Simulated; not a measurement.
# LiPt: what a guessed cell relaxes into, part 2 of 3

The task: take a trial cell of LiPt to zero force and stress.

DFT PBE, scalar-relativistic, plane waves, PAW. The steps go on from the part before.

## 4. Coarse relaxation, continued

The end of the coarse run is the new start.

The input, input.yaml:

```yaml
crystal:
  lattice:
    - [2.4999469327, -0.4859667619, 0.0]
    - [-1.706693415, 4.4576369769, 0.0]
    - [0.0, 0.0, 25.098061]
  atoms:
    - { symbol: Li, position: [0.7199486185, 0.5235194207, 0.2817750846] }
    - { symbol: Pt, position: [0.7202332815, 1.0235110293, 0.3158806467] }
  periodic: [true, true, false]
basis:
  ecutwfc: 420
kpoints:
  mp_grid: { grid: [8, 4, 1] }
hamiltonian:
  xc: pbe
scf:
  occupations: { method: gaussian, width: 0.1 }
  lower_state_search: "off"
output:
  forces: true
  stress: true
  eigenvalues: true
relax:
  adjacent_minimum: "off"
  f_tol: 0.04
  max_steps: 70
  cell: { stress_2d_tol: 0.16 }
```

Started as:

```sh
dft run input.yaml --threads 1 --pin off --max-ram 2560MiB --backend cpu --events-out ev --progress --plain --runs-dir out
```

What it wrote:

```text
Warning: RAYON_NUM_THREADS=1 ignored (pool sized by the plan → 1); use --threads N
Engine: dft, x86_64-unknown-linux-gnu
Pseudopotentials: kind: paw
Pseudopotential: Li, paw, valence charge 3, recommended cutoff 420 eV (normal), Li.paw
Pseudopotential: Pt, paw, valence charge 18, recommended cutoff 420 eV (normal), Pt.paw
Functional definition: PBE
  parameter kappa = 0.804
  parameter beta = 0.06672455060314922
  exchange = pbe_x(kappa = kappa, mu = beta*pi^2/3)
  correlation = pbe_c(beta = beta)
Crystal: 2 atoms, lattice volume = 258.873 Å³
Basis set: ecut = 420 eV, 5043 PW (Γ), exchange–correlation on 36×64×360 points (8 copies of the dense FFT grid, shifted against one another)
Bands: 15, of which v1, the nominal top of the filled ones, is band 11 counted from 1 (10 counted from 0)
Symmetry: 1 space group operations
Space group: P1 (ITA 1), of the structure as read, at distance tolerance 6.4e-5 Å
k-points: 18 of 32 (time reversal used)
Non-local potential: Li, projectors of the file, l = 0: 3, l = 1: 2, l = 2: 1
Non-local potential: Pt, projectors of the file, l = 0: 3, l = 1: 2, l = 2: 2, l = 3: 1
PAW form: soft (Blöchl's): semilocal exchange-correlation on the pseudo side does not see the compensation charge
PAW one-centre angular grid: Li, 110 points (default); XC on 64 Gauss nodes
PAW one-centre angular grid: Pt, 590 points (default); XC on 64 Gauss nodes
Initial density: superposition of atomic densities (neutral atoms: chi_scale 0, normalization atom), corrected by the library's trained network
Initial wavefunctions: pseudopotential atomic-orbital guess
Functional: x = pbe(κ = 0.804, μ = 0.2195149727645171), c = pbe(β = 0.06672455060314922)
SCF iter   1: F=—  HF=-12727.200691 eV  |F-HF|=—  |Δ(HF+E_count)|=         —  Δρ=6.92e-3  dr2=1.95e-1  ethr=1.77e-3  ⟨swp⟩=9.9  Hψ=2119  notcnv=0
preconditioner: auto → LDOS  [insulator: Δε(μ)=0.155 eV  Ē_g=6.872 eV  σ=0.100 eV  W_gap=0.72  n_scr=28 (ndim 8)  ℏωp=7.7 eV  f_vac=0.812  D(μ)=1.05/eV (n_scr^D=6)  ε∞_Penn≈2.2  β→1.0]
SCF iter   2: F=—  HF=-12727.403889 eV  |F-HF|=—  |Δ(HF+E_count)|=   2.03e-1  Δρ=1.55e-2  dr2=1.85e0  ethr=9.29e-4  ⟨swp⟩=4.6  Hψ=833  notcnv=0  defer=4  recentre
SCF iter   3: F=—  HF=-12727.175433 eV  |F-HF|=—  |Δ(HF+E_count)|=   2.28e-1  Δρ=2.71e-3  dr2=2.43e-2  ethr=9.29e-4  ⟨swp⟩=3.9  Hψ=829  notcnv=0  defer=3
SCF iter   4: F=—  HF=-12727.171701 eV  |F-HF|=—  |Δ(HF+E_count)|=   3.73e-3  Δρ=4.71e-4  dr2=6.70e-4  ethr=1.16e-4  ⟨swp⟩=2.7  Hψ=502  notcnv=0  defer=3
SCF iter   5: F=—  HF=-12727.171776 eV  |F-HF|=—  |Δ(HF+E_count)|=   7.50e-5  Δρ=2.00e-4  dr2=7.69e-5  ethr=3.19e-6  ⟨swp⟩=3.2  Hψ=548  notcnv=0  defer=3
SCF iter   6: F=—  HF=-12727.171786 eV  |F-HF|=—  |Δ(HF+E_count)|=   9.99e-6  Δρ=8.04e-5  dr2=2.52e-5  ethr=3.66e-7  ⟨swp⟩=2.7  Hψ=475  notcnv=0  defer=3
SCF iter   7: F=—  HF=-12727.171786 eV  |F-HF|=—  |Δ(HF+E_count)|=   4.19e-7  Δρ=4.75e-5  dr2=6.23e-6  ethr=1.20e-7  ⟨swp⟩=1.9  Hψ=355  notcnv=0  defer=3
SCF iter   8: F=—  HF=-12727.171787 eV  |F-HF|=—  |Δ(HF+E_count)|=   5.64e-7  Δρ=1.96e-5  dr2=8.95e-7  ethr=2.97e-8  ⟨swp⟩=2.4  Hψ=381  notcnv=0  defer=3
iter 9 did not close the SCF: its close was put off until two iterations running show no level that it waits for move by more than its bar (scf_convergence_deferred on its scf_iter line)
SCF iter   9: F=-12727.171787 eV  HF=-12727.171787 eV  |F-HF|=2.54e-8  |Δ(HF+E_count)|=   1.01e-8  Δρ=3.44e-6  dr2=4.50e-8  ethr=4.76e-10  ⟨swp⟩=11.9  Hψ=1829  notcnv=0
iter 10 did not close the SCF: its close was put off until two iterations running show no level that it waits for move by more than its bar (scf_convergence_deferred on its scf_iter line)
SCF iter  10: F=-12727.171787 eV  HF=-12727.171787 eV  |F-HF|=4.77e-9  |Δ(HF+E_count)|=   3.30e-9  Δρ=1.42e-6  dr2=9.43e-9  ethr=2.14e-10  ⟨swp⟩=4.8  Hψ=1229  notcnv=0
SCF iter  11: F=-12727.171787 eV  HF=-12727.171787 eV  |F-HF|=1.82e-9  |Δ(HF+E_count)|=  3.44e-10  Δρ=2.27e-7  dr2=1.43e-10  ethr=4.49e-11  ⟨swp⟩=3.9  Hψ=1171  notcnv=0
SCF 1 converged in 11 iterations: F = -12727.171787 eV  dr2 = 1.43e-10
relax step   1: F+E_penalty+E_count = -12727.17178687 eV  Δ(F+E_penalty+E_count) = +0.000e0 eV  max|allowed force component| = 4.424e-2 eV/Å  Δτ_max = 0.0000 Å  P = +0.004 N/m  Ω = 258.873 Å³  fix = [c, alpha, beta]  reactions: c +0.000 N/m; alpha +0.000, beta +0.000 N/m/rad  (11 SCF iters, dr2 threshold 1.00e-7 eV, accepted)
Crystal: 2 atoms, lattice volume = 258.380 Å³
Basis set: ecut = 420 eV, 5039 PW (Γ), exchange–correlation on 36×64×360 points (8 copies of the dense FFT grid, shifted against one another)
Initial density: handed on by an earlier stage of this run
Initial wavefunctions: those handed on with the density
iter 1 solved again at ethr=3.35e-6 eV; its pass at ethr=3.10e-3 eV (dr2=7.04e-4 eV) is discarded
SCF iter   1: F=—  HF=-12727.172711 eV  |F-HF|=—  |Δ(HF+E_count)|=         —  Δρ=5.77e-4  dr2=7.15e-4  ethr=3.35e-6  ⟨swp⟩=3.2  Hψ=1890  notcnv=0
preconditioner: auto → LDOS  [insulator: Δε(μ)=0.111 eV  Ē_g=6.643 eV  σ=0.100 eV  W_gap=0.54  n_scr=28 (ndim 8)  ℏωp=7.7 eV  f_vac=0.808  D(μ)=1.88/eV (n_scr^D=8)  ε∞_Penn≈2.3  β→1.0]
SCF iter   2: F=—  HF=-12727.172618 eV  |F-HF|=—  |Δ(HF+E_count)|=   9.35e-5  Δρ=3.35e-4  dr2=6.52e-4  ethr=3.35e-6  ⟨swp⟩=2.6  Hψ=514  notcnv=0
SCF iter   3: F=—  HF=-12727.172503 eV  |F-HF|=—  |Δ(HF+E_count)|=   1.15e-4  Δρ=1.24e-4  dr2=2.34e-4  ethr=3.11e-6  ⟨swp⟩=2.9  Hψ=524  notcnv=0
SCF iter   4: F=—  HF=-12727.172476 eV  |F-HF|=—  |Δ(HF+E_count)|=   2.73e-5  Δρ=3.81e-5  dr2=3.52e-6  ethr=1.12e-6  ⟨swp⟩=2.4  Hψ=373  notcnv=0
SCF iter   5: F=—  HF=-12727.172464 eV  |F-HF|=—  |Δ(HF+E_count)|=   1.22e-5  Δρ=9.50e-6  dr2=3.10e-7  ethr=1.68e-8  ⟨swp⟩=3.3  Hψ=516  notcnv=0
iter 6 did not close the SCF: its close was put off until two iterations running show no level that it waits for move by more than its bar (scf_convergence_deferred on its scf_iter line)
SCF iter   6: F=-12727.172464 eV  HF=-12727.172464 eV  |F-HF|=2.05e-7  |Δ(HF+E_count)|=   4.54e-7  Δρ=3.27e-6  dr2=3.08e-8  ethr=5.82e-10  ⟨swp⟩=12.2  Hψ=1567  notcnv=0
iter 7 did not close the SCF: its close was put off until two iterations running show no level that it waits for move by more than its bar (scf_convergence_deferred on its scf_iter line)
SCF iter   7: F=-12727.172464 eV  HF=-12727.172464 eV  |F-HF|=1.69e-8  |Δ(HF+E_count)|=   1.99e-7  Δρ=9.83e-7  dr2=2.67e-9  ethr=1.47e-10  ⟨swp⟩=6.2  Hψ=1226  notcnv=0
SCF iter   8: F=-12727.172464 eV  HF=-12727.172464 eV  |F-HF|=1.76e-9  |Δ(HF+E_count)|=   1.64e-8  Δρ=2.58e-7  dr2=1.47e-10  ethr=1.27e-11  ⟨swp⟩=4.5  Hψ=1047  notcnv=0
SCF 2 converged in 8 iterations: F = -12727.172464 eV  dr2 = 1.47e-10
relax step   2: F+E_penalty+E_count = -12727.17246440 eV  Δ(F+E_penalty+E_count) = -6.775e-4 eV  max|allowed force component| = 1.038e-2 eV/Å  Δτ_max = 0.0165 Å  P = -0.076 N/m  Ω = 258.380 Å³  energy of the carried Pulay correction = +1.651e-5 eV  fix = [c, alpha, beta]  reactions: c -0.000 N/m; alpha -0.000, beta +0.000 N/m/rad  (8 SCF iters, dr2 threshold 1.22e-7 eV, accepted)
Initial wavefunctions: pseudopotential atomic-orbital guess (no wavefunctions were taken with the density)
iter 1 solved again at ethr=6.75e-6 eV; its pass at ethr=3.10e-3 eV (dr2=1.42e-3 eV) is discarded
SCF iter   1: F=—  HF=-12727.172454 eV  |F-HF|=—  |Δ(HF+E_count)|=         —  Δρ=4.02e-6  dr2=2.59e-8  ethr=6.75e-6  ⟨swp⟩=4.0  Hψ=2922  notcnv=0
eigensolver tolerance schedule: the retry pair's looser diagonalisation over-reported the residual by 54704.63 of it (diagonalisation noise at an unbounded share of the residual, at the tolerance the schedule requests for it); recorded, not acted on — ethr = c·dr2/N_el stays at c = 1.0e-1
preconditioner: auto → LDOS  [insulator: Δε(μ)=0.112 eV  Ē_g=6.622 eV  σ=0.100 eV  W_gap=0.54  n_scr=28 (ndim 8)  ℏωp=7.7 eV  f_vac=0.809  D(μ)=1.86/eV (n_scr^D=8)  ε∞_Penn≈2.3  β→1.0]
SCF iter   2: F=—  HF=-12727.172444 eV  |F-HF|=—  |Δ(HF+E_count)|=   1.01e-5  Δρ=5.85e-6  dr2=6.55e-8  ethr=1.23e-10  ⟨swp⟩=6.1  Hψ=984  notcnv=0
SCF iter   3: F=—  HF=-12727.172444 eV  |F-HF|=—  |Δ(HF+E_count)|=   2.07e-8  Δρ=2.48e-6  dr2=7.66e-9  ethr=1.23e-10  ⟨swp⟩=2.9  Hψ=500  notcnv=0
SCF iter   4: F=—  HF=-12727.172444 eV  |F-HF|=—  |Δ(HF+E_count)|=   1.56e-9  Δρ=1.56e-6  dr2=4.41e-9  ethr=3.65e-11  ⟨swp⟩=2.0  Hψ=360  notcnv=0
SCF iter   5: F=—  HF=-12727.172444 eV  |F-HF|=—  |Δ(HF+E_count)|=  8.19e-11  Δρ=4.51e-7  dr2=1.07e-9  ethr=2.10e-11  ⟨swp⟩=2.7  Hψ=510  notcnv=0
iter 6 met the thresholds in force, and the SCF goes on: an eigenvalue changes by 1.24 meV, over its tolerance of 1.02 meV (output.eigenvalues, Limitations)
SCF iter   6: F=-12727.172444 eV  HF=-12727.172444 eV  |F-HF|=5.24e-10  |Δ(HF+E_count)|=  6.44e-10  Δρ=8.23e-8  dr2=5.64e-11  ethr=1.00e-12  ⟨swp⟩=9.1  Hψ=1750  notcnv=0
SCF iter   7: F=-12727.172444 eV  HF=-12727.172444 eV  |F-HF|=9.28e-11  |Δ(HF+E_count)|=  4.77e-10  Δρ=6.06e-8  dr2=5.98e-12  ethr=1.00e-12  ⟨swp⟩=4.8  Hψ=1180  notcnv=0
SCF 3 converged in 7 iterations: F = -12727.172444 eV  dr2 = 5.98e-12
relax step   3: F+E_penalty+E_count = -12727.17244388 eV  Δ(F+E_penalty+E_count) = +2.052e-5 eV  max|allowed force component| = 1.038e-2 eV/Å  Δτ_max = 0.0000 Å  P = -0.076 N/m  Ω = 258.380 Å³  fix = [c, alpha, beta]  reactions: c +0.000 N/m; alpha -0.000, beta +0.000 N/m/rad  stress off target by 1.34e-1 N/m on what of the cell is left free  SCF on the basis re-selected at this cell (its energy is not comparable with the rows above)  (7 SCF iters)
basis re-selected at this cell: Δ(F+E_penalty+E_count) = +2.052e-5 eV, ΔP = +0.000 N/m vs the last step (what re-selecting the basis moved, of the pressure what is left beyond the Pulay correction that the steps carried, after the strain that the cell walked since its last selection, with what the two solves' SCF thresholds leave and, on support functions, any second-order correction that the steps lacked; it is no measure of the basis error at this ecutwfc). This SCF's stress stands 1.34e-1 N/m from its target on what of the cell is left free (relax.cell.stress_2d_tol is 1.60e-1 N/m) and its largest allowed force component is 1.04e-2 eV/Å (relax.f_tol is 4.00e-2 eV/Å): within both
SCF converged after 7 iterations
an eigenvalue changed by more than its tolerance at an iteration that met the thresholds in force, so the SCF went on 1 time: the last check found none over its tolerance
Free energy (F): -12727.172444 eV
Harris-Foulkes:  -12727.172444 eV  (|F-HF|=9.28e-11)
Internal energy: -12727.163149 eV  (E = F + TS)
E sigma→0 (E₀):  -12727.167797 eV
Entropy (-TS):   -0.009294 eV (-4.647 meV/atom)
Fermi energy:    -4.266507 eV
--- Per-component energies (eV) ---
  E_band       = -710.159413
  E_kinetic    = 662.257576
  E_local      = -24272.442020  (includes V_loc(G=0)·N_el)
  E_nonlocal   = 168.469304
  E_hartree    = 11675.622751
  E_xc         = -271.773414
  E_vxc        = -315.374375  (∫ρ·V_xc dr)
  E_paw        = -9476.493172  (= ΣΔE_a)
  E_vpaw       = -304.315532  (= ΣTr[D̂ρ^β])
  E_aug_tail   = 0.000210  (compensation charges beyond the density's cutoff)
  E_ewald      = 8787.195615
  E_smearing   = -0.009294  (= −TS)
  E_closure    = 0.000000  (closes the sum)
  Σ components = -12727.172444   (vs F -12727.172444, Δ=0.00e0)
--- Forces (eV/Å), atoms counted from 1 ---
  atom   1  Li     0.00038578    -0.00010139     0.01037973
  atom   2  Pt    -0.00038579     0.00010130    -0.01037947
  max |Σ_I F_I| component: 2.69e-7 eV/Å
--- 2D stress c σ (N/m, compression-positive) ---
       -0.047589      -0.051115      -0.000000
       -0.051115      -0.103448      -0.000000
       -0.000000      -0.000000      -0.000000
  P = ½ c Tr σ = -0.0755 N/m
--- Band table (eV; the first three rows and the last of 18) ---
  k-point 0: bands = ["-101.5763", "-55.8748", "-55.6824", "-55.6279", "-50.0069", "-10.4368", "-7.8560", "-6.3836", "-6.2880", "-4.2976", "-4.1852", "-3.5558", "-1.0933 (-1.1246°)", "-0.2947", "-0.2067"]
  k-point 1: bands = ["-101.5763", "-55.8748", "-55.6844", "-55.6276", "-50.0054", "-10.3777", "-7.3344", "-6.4311", "-6.2579", "-4.3430", "-4.1797", "-3.0390", "-2.2096 (-2.2096°)", "-0.5159", "0.2874"]
  k-point 2: bands = ["-101.5763", "-55.8747", "-55.6863", "-55.6274", "-50.0039", "-10.3277", "-6.5421", "-6.5065", "-5.9766", "-4.3871", "-4.1748", "-4.1549", "-1.7698", "-0.8818", "1.0879"]
  k-point 17: bands = ["-101.5370", "-56.5027", "-55.6181", "-55.5643", "-49.9630", "-8.1244", "-7.8672", "-6.5672", "-5.3608", "-5.1110", "-1.6955", "-0.1953", "2.4620", "2.7131", "4.5329"]
  ° read free of the cell's end (the report's vacuum.weakly_bound_levels)
--- Relaxed structure (2 steps of the walk, 2 accepted, 1 SCFs on fresh bases) ---
  F+E_penalty+E_count = -12727.17244388 eV   max|allowed force component| = 1.038e-2 eV/Å   (the final SCF, on the basis selected at the relaxed cell)
  cell:  # Å, volume = 258.3798 Å³
    - [2.4962441750187896, -0.4865894125197194, -5.41171057784124e-118]
    - [-1.7054837823911335, 4.45656714160211, 6.637808231210791e-118]
    - [-5.0850111673934204e-117, 1.79042316727226e-117, 25.098061]
  atoms:
    - { symbol: Li, position: [0.7200392179682629, 0.5235156503263677, 0.2811166476875234] }
    - { symbol: Pt, position: [0.7201426820317369, 1.0235147996736322, 0.31653908361247657] }
```

Run time: 81 s. Hardware: 1 thread of Intel Xeon at 2.50GHz (Skylake/Cascade Lake), shared host; peak memory 0.47 GiB.

Step by step:

```tsv
step	energy from step 1 (eV/cell)	largest force component (eV/Å)	area (Å²)
1	0.0000	0.0442	10.314
2	-0.0007	0.0104	10.295
3	-0.0007	0.0104	10.295
```

Step 1 is the start. The plane-wave basis is chosen anew at step 3, where the geometry repeats and the energy can jump.

```tsv
	before	after
a (Å)	2.547	2.543
b (Å)	4.773	4.772
γ (°)	122.0	122.0
area (Å²/atom)	5.16	5.15
thickness between outermost nuclei (Å)	0.86	0.89
shortest distance (Å)	2.535	2.543
layer group	p112 (No. 3)	p112 (No. 3)
```

(Continued in part 3 of 3.)
